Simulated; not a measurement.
Write a Python script for the program through its Python package that makes a rigid torsion scan of C₃H₆BN, SMILES NBC1C=C1. Settings (for the species named): r2SCAN, def2-SVP basis, multiplicity 1.

```xyz
11

N    -1.4925    1.1192    0.7429
B    -0.6047   -0.0372    0.7576
C     0.1770   -0.4583   -0.5567
C     1.4678    0.2778   -0.7167
C     1.4179   -1.1216   -0.2843
H    -2.5041    0.8137    0.9014
H    -1.5077    1.5639   -0.2312
H    -0.4642   -0.6549    1.7429
H    -0.2908   -0.7445   -1.4415
H     1.9139    1.1822   -0.9593
H     1.9527   -1.9973    0.0655
```

`c3h6bn_torsion.py`
```python
"""Energy of C3H6BN as one group turns about a bond."""

import dft as az
from ase import Atoms


def main() -> None:
    atoms = Atoms(["N", "B", "C", "C", "C", "H", "H", "H", "H", "H", "H"], positions=[
        [-1.4925, 1.1192, 0.7429],
        [-0.6047, -0.0372, 0.7576],
        [0.177, -0.4583, -0.5567],
        [1.4678, 0.2778, -0.7167],
        [1.4179, -1.1216, -0.2843],
        [-2.5041, 0.8137, 0.9014],
        [-1.5077, 1.5639, -0.2312],
        [-0.4642, -0.6549, 1.7429],
        [-0.2908, -0.7445, -1.4415],
        [1.9139, 1.1822, -0.9593],
        [1.9527, -1.9973, 0.0655],
    ])

    # start the scan from a relaxed geometry
    first = (
        az.Crystal.molecule_from_ase(atoms).calculation()
        .basis(gaussian="def2-SVP")
        .functional("r2scan")
        .relax(force_tolerance=0.02, max_steps=80)
    )
    atoms.positions = first.run(threads=1).report["positions_ang"]

    start = atoms.get_dihedral(3, 2, 1, 0)
    energies = {}
    for turn in range(0, 360, 30):
        turned = atoms.copy()
        turned.set_dihedral(3, 2, 1, 0, start + turn, indices=[0, 1, 5, 6, 7])
        setup = az.Crystal.molecule_from_ase(turned).calculation().basis(gaussian="def2-SVP").functional("r2scan")
        energies[round((start + turn) % 360)] = setup.run(threads=1).report["free_energy_ev"]
    floor = min(energies.values())
    print("dihedral C3-C2-B1-N0 (deg)   E - E(min) (kcal/mol)")
    for angle, e in sorted(energies.items()):
        print(f"{angle:8d} {23.060548 * (e - floor):14.3f}  " + "#" * int(30 * (e - floor) / max(max(energies.values()) - floor, 1e-9)))


if __name__ == "__main__":
    main()
```

```console
$ python c3h6bn_torsion.py
dihedral C3-C2-B1-N0 (deg)   E - E(min) (kcal/mol)
       1          1.190  #######
      31          3.425  ####################
      61          4.928  ##############################
      91          4.067  ########################
     121          1.435  ########
     151          0.000
     181          1.461  ########
     211          4.089  ########################
     241          4.923  #############################
     271          3.403  ####################
     301          1.171  #######
     331          0.061
```

The scan is rigid and the energies are electronic, in a modest basis. With rigid groups the curve can differ much from the relaxed path, the start wasn't checked as a minimum of this torsion, and equivalent turns needn't return to the same energy. Timing: 2.3 min on 1 thread of Intel(R) Xeon(R) Platinum 8259CL CPU @ 2.50GHz (Skylake/Cascade Lake), with other jobs on the host, peak memory 0.23 GiB.
